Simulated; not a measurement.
CH4BN, SMILES BN=C: the interaction energy of a dimer with the counterpoise correction, run with an electronic-structure code, Python API.

`ch4bn.py`:
```python
"""Interaction energy of two CH4BN molecules, with the counterpoise correction."""

import dft

BASIS_SET = "cc-pVDZ"
FUNCTIONAL = "PBE0"

FIRST = [
    ("B", (-0.9732, 0.2404, -0.6315)),
    ("N", (-0.1429, -0.7277, 0.0515)),
    ("C", (0.9177, -0.3879, 0.6313)),
    ("H", (-1.9401, -0.0603, -1.1783)),
    ("H", (-0.7289, 1.4244, -0.6805)),
    ("H", (1.5509, -1.1346, 1.1296)),
    ("H", (1.3168, 0.6457, 0.6777)),
]
SECOND = [
    ("B", (1.8872, -0.5567, -3.8015)),
    ("N", (0.7222, -0.1668, -3.0373)),
    ("C", (-0.3456, 0.1776, -3.6009)),
    ("H", (2.8759, -0.861, -3.2973)),
    ("H", (1.9185, -0.5995, -5.0103)),
    ("H", (-1.2177, 0.491, -3.011)),
    ("H", (-0.5032, 0.2213, -4.6977)),
]

def energy(atoms, ghosts=()):
    molecule = dft.Crystal.molecule()
    for symbol, xyz in atoms:
        molecule = molecule.atom(symbol, xyz)
    calc = (
        molecule.calculation()
        .basis(gaussian=BASIS_SET)
        .functional(FUNCTIONAL)
    )
    deck = calc.input()
    if ghosts:
        deck = deck.set(dft.key.basis.gaussian.ghost_atoms, [{"symbol": s, "position_ang": list(xyz)} for s, xyz in ghosts])
    return dft.Session.from_dict(deck).plan().execute().report["free_energy_ev"]

# ghost atoms carry the functions of the partner
both = energy(FIRST + SECOND)
alone = energy(FIRST) + energy(SECOND)
ghosted = energy(FIRST, SECOND) + energy(SECOND, FIRST)
print(f"dimer {both:.6f} eV")
print(f"interaction, uncorrected   {(both - alone):8.3f} eV")
print(f"interaction, counterpoise  {(both - ghosted):8.3f} eV")
print(f"basis-set superposition    {(alone - ghosted):8.3f} eV")
```

How large is the interaction at this pose, and how much of it is basis-set superposition?

Uncorrected it is -0.063 eV, with the counterpoise correction 0.002 eV; the difference, 0.065 eV, is the superposition error. The sign changes with the correction, so this basis doesn't settle it.

The run itself:

Running `python ch4bn.py` prints:
```text
dimer -6526.301997 eV
interaction, uncorrected     -0.063 eV
interaction, counterpoise     0.002 eV
basis-set superposition       0.065 eV
```

Reading the output:
- These settings explore the input space; basis and method may be short of convergence.
- The dimer is a generated trial pose of unrelaxed monomers, not a minimum, so the figure is no binding energy, and the basis set is small.
- This level lacks the dispersion part of the attraction (electrostatics and induction are there), which can decide the sign where the interaction is weak.
- Run time: 14 s on 1 thread of Arm Neoverse V1, on a shared host, peak memory 0.3 GiB.
